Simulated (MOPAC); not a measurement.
# BGe2SiH8 (SMILES [BH2][GeH]([SiH2])[GeH3]) at PM7-

Aim: the electrostatic solvation energy at fixed shape (COSMO, dmso) of BGe2SiH8 at PM7-, from 2 runs. 

Program for the calculation: MOPAC 23.2.5.

8 further runs of the same task are left out: 1 that didn't finish, 7 set aside as unsound or not needed.

## (1) The molecule

BGe2SiH8 has 12 atoms, charge 0, and is taken as a doublet. As SMILES, `[BH2][GeH]([SiH2])[GeH3]`. Geometry: a GFN2-xTB relaxation, a rough one for these elements and not checked as a minimum. This is one conformer, not always the lowest.

Bond lengths: B1–Ge2 1.972 Å, Ge2–Si3 2.360 Å, Ge2–Ge4 2.402 Å, B1–H5 1.169 Å, B1–H6 1.170 Å, Ge2–H7 1.530 Å, Si3–H8 1.474 Å, Si3–H9 1.475 Å, Ge4–H10 1.506 Å, Ge4–H11 1.506 Å, Ge4–H12 1.507 Å. Some angles: B1–Ge2–Si3 105.4°, B1–Ge2–Ge4 120.7°, Si3–Ge2–Ge4 105.9°, B1–Ge2–H7 116.7°, Si3–Ge2–H7 102.4°, Ge4–Ge2–H7 103.8°, Ge2–B1–H5 120.8°, Ge2–B1–H6 119.9°, Ge2–Si3–H8 116.2°, Ge2–Si3–H9 115.4°.

## (2) The energy at PM7-

File mol.xyz:

```xyz
12

B      1.122710     1.801710    -0.007560
Ge    -0.283450     0.477140    -0.404090
Si    -1.458680     0.184390     1.621890
Ge     0.287620    -1.730940    -1.158260
H      0.904600     2.947480    -0.082770
H      2.138650     1.453600     0.456200
H     -1.389680     0.915180    -1.365680
H     -1.946330     1.413470     2.273610
H     -0.707710    -0.492930     2.695320
H      0.819230    -1.838840    -2.562920
H     -0.842420    -2.726610    -1.131120
H      1.355470    -2.403650    -0.334600
```

File job.py:

```python
from ase.calculators.mopac import MOPAC
from ase.io import read

atoms = read("mol.xyz")
calc = MOPAC(label="job", method="PM7-", task="1SCF GRADIENTS OPEN(1,1) RHF AUX(PRECISION=6) THREADS=1 DOUBLET")
atoms.calc = calc
energy = atoms.get_potential_energy()
print(f"heat of formation: {energy:.6f} eV")
print("forces (eV/A):")
for sym, f in zip(atoms.get_chemical_symbols(), atoms.get_forces()):
    print(f"{sym:2s} {f[0]:10.5f} {f[1]:10.5f} {f[2]:10.5f}")
print("heat of formation (kcal/mol): %.4f" % (calc.get_final_heat_of_formation() / 0.0433641153))
```

On the command line:

```bash
$ export ASE_MOPAC_COMMAND="mopac PREFIX.mop > /dev/null 2>&1"
$ python job.py
```

The log of the run:

```text
heat of formation: 4.776760 eV
forces (eV/A):
B     2.30132    2.09114    0.76702
Ge   -3.30053   -2.46797   -0.51707
Si    1.37849    0.81864    0.91036
Ge    0.17510   -0.43668    0.02417
H     0.08062    0.18639   -0.00478
H     0.18985    0.07827    0.02151
H     0.02105    0.19983   -0.25313
H    -0.30560   -0.48611   -0.49337
H    -0.50095   -0.22468   -0.51561
H     0.10826    0.28186   -0.42882
H    -0.50066   -0.05511    0.08712
H     0.35305    0.01441    0.40260
heat of formation (kcal/mol): 110.1547
```

The calculator wrote job.mop:

```
PM7- 1SCF GRADIENTS OPEN(1,1) RHF AUX(PRECISION=6) THREADS=1 DOUBLET DISP RELSCF=0.0001 
Title: ASE calculation

 B  1.12271 1 1.80171 1 -0.00756 1
 Ge -0.28345 1 0.47714 1 -0.40409 1
 Si -1.45868 1 0.18439 1 1.62189 1
 Ge 0.28762 1 -1.73094 1 -1.15826 1
 H  0.9046 1 2.94748 1 -0.08277 1
 H  2.13865 1 1.4536 1 0.4562 1
 H  -1.38968 1 0.91518 1 -1.36568 1
 H  -1.94633 1 1.41347 1 2.27361 1
 H  -0.70771 1 -0.49293 1 2.69532 1
 H  0.81923 1 -1.83884 1 -2.56292 1
 H  -0.84242 1 -2.72661 1 -1.13112 1
 H  1.35547 1 -2.40365 1 -0.3346 1
```

Wall time 0.93 s (1 thread of Arm Neoverse N1, shared host).

## (3) A single-point energy at PM7- (COSMO dmso)

mol.xyz is that of step 2.

File mopac_ase.py:

```python
from ase.calculators.mopac import MOPAC
from ase.io import read

atoms = read("mol.xyz")
mopac = MOPAC(label="job", method="PM7-", task="1SCF GRADIENTS RHF EPS=46.8 AUX(PRECISION=6) THREADS=1 DOUBLET")
atoms.calc = mopac
energy = atoms.get_potential_energy()
print("E =", round(energy, 6), "eV")
```

On the command line:

```bash
$ export ASE_MOPAC_COMMAND="mopac PREFIX.mop > /dev/null 2>&1"
$ python mopac_ase.py
```

The log of the run:

```text
E = 4.721043 eV
```

The calculator wrote job.mop:

```
PM7- 1SCF GRADIENTS RHF EPS=46.8 AUX(PRECISION=6) THREADS=1 DOUBLET DISP RELSCF=0.0001 
Title: ASE calculation

 B  1.12271 1 1.80171 1 -0.00756 1
 Ge -0.28345 1 0.47714 1 -0.40409 1
 Si -1.45868 1 0.18439 1 1.62189 1
 Ge 0.28762 1 -1.73094 1 -1.15826 1
 H  0.9046 1 2.94748 1 -0.08277 1
 H  2.13865 1 1.4536 1 0.4562 1
 H  -1.38968 1 0.91518 1 -1.36568 1
 H  -1.94633 1 1.41347 1 2.27361 1
 H  -0.70771 1 -0.49293 1 2.69532 1
 H  0.81923 1 -1.83884 1 -2.56292 1
 H  -0.84242 1 -2.72661 1 -1.13112 1
 H  1.35547 1 -2.40365 1 -0.3346 1
```

It took 0.96 s on 1 thread of Arm Neoverse N1, shared host.

## (4) What came out

At PM7-:

```
                                              quantity           value
                               gas phase: total energy    -16.06720 Eh
                              gas phase: dipole moment          1.04 D
  gas phase: heat of formation at this unrelaxed shape  110.2 kcal/mol
                   gas phase: largest force on an atom      4.154 eV/Å
                             COSMO, dmso: total energy    -16.06925 Eh
                            COSMO, dmso: dipole moment          1.29 D
COSMO, dmso: heat of formation at this unrelaxed shape  108.9 kcal/mol
                 COSMO, dmso: largest force on an atom      4.177 eV/Å
      energy change from gas to solvent at fixed shape       -0.056 eV
```

In words: The solvent model (COSMO, dmso) lowers the energy by 0.06 eV (−5.4 kJ/mol) at the same shape. It holds the electrostatic part alone, without cavity or dispersion terms. The largest force (COSMO, dmso) is 4.18 eV/Å: the shape isn't a stationary point for this species at this level. The largest force (gas phase) is 4.15 eV/Å: the shape isn't a stationary point for this species at this level.
